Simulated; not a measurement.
The system is PtSe.

```
Pt Se
1.0
     0.00000    2.79841    2.79841
     2.79841    0.00000    2.79841
     2.79841    2.79841    0.00000
Pt Se
1 1
Direct
  0.50000 0.50000 0.50000
  0.00000 0.00000 0.00000
```

The cell comes from a database or a generator and needn't be the stable form of this composition.

```yaml
Program: an electronic-structure code
Task: relaxation of cell and atoms
Functional: PBE0
Potentials_or_basis: built-in PAW
Cutoff: "420 eV (not typed: the program's choice for these potentials)"
k_mesh: 4 × 4 × 4
Occupations: fermi-dirac, width 0.05 eV
Spin: no spin polarisation
```

At the start: volume 21.91 Å³/atom.

Task: Where does the relaxation end?

Result: It ends after 6 steps and the volume is 18.35 Å³/atom (-16.2 %); space group Fm-3m (No. 225, to 0.05 Å).

The path:
```tsv
step	energy change (eV)	largest force (eV/Å)	volume (Å³)
1	0.0000	0.0000	43.83
2	-0.4144	0.0000	37.73
3	-0.4240	0.0000	36.26
4	-0.4264	0.0000	36.73
5	-0.4264	0.0000	36.71
6	-0.4242	0.0000	36.71
```

Final structure:
```xyz
2
Lattice="0.0000 2.6378 2.6378 2.6378 0.0000 2.6378 2.6378 2.6378 0.0000" Properties=species:S:1:pos:R:3 pbc="T T T"
Pt    2.6378    2.6378    2.6378
Se    0.0000    0.0000    0.0000
```

Caveat: the k mesh is coarse (spacing up to 0.49 Å⁻¹), so the values aren't converged, least of all with exact exchange; the volume moved by over 15 %; the plane-wave basis is chosen anew once the cell has moved, so the energies of steps on either side of that aren't comparable; the PAW data sets come from PBE, with cores solved anew for the run's functional, which leaves a small shift of forces and pressure.

Time and hardware: a run of the PBE0 cell relaxation behind this (2 atoms in its input) took 33 s on 2 threads of Arm Neoverse V2, with a peak memory of 0.74 GiB. The command was `dft run input.yaml --threads 2 --pin off --max-ram 5632MiB --backend cpu --events-out ev --progress --plain --runs-dir out`. The host was shared with other jobs. The program was a development build.
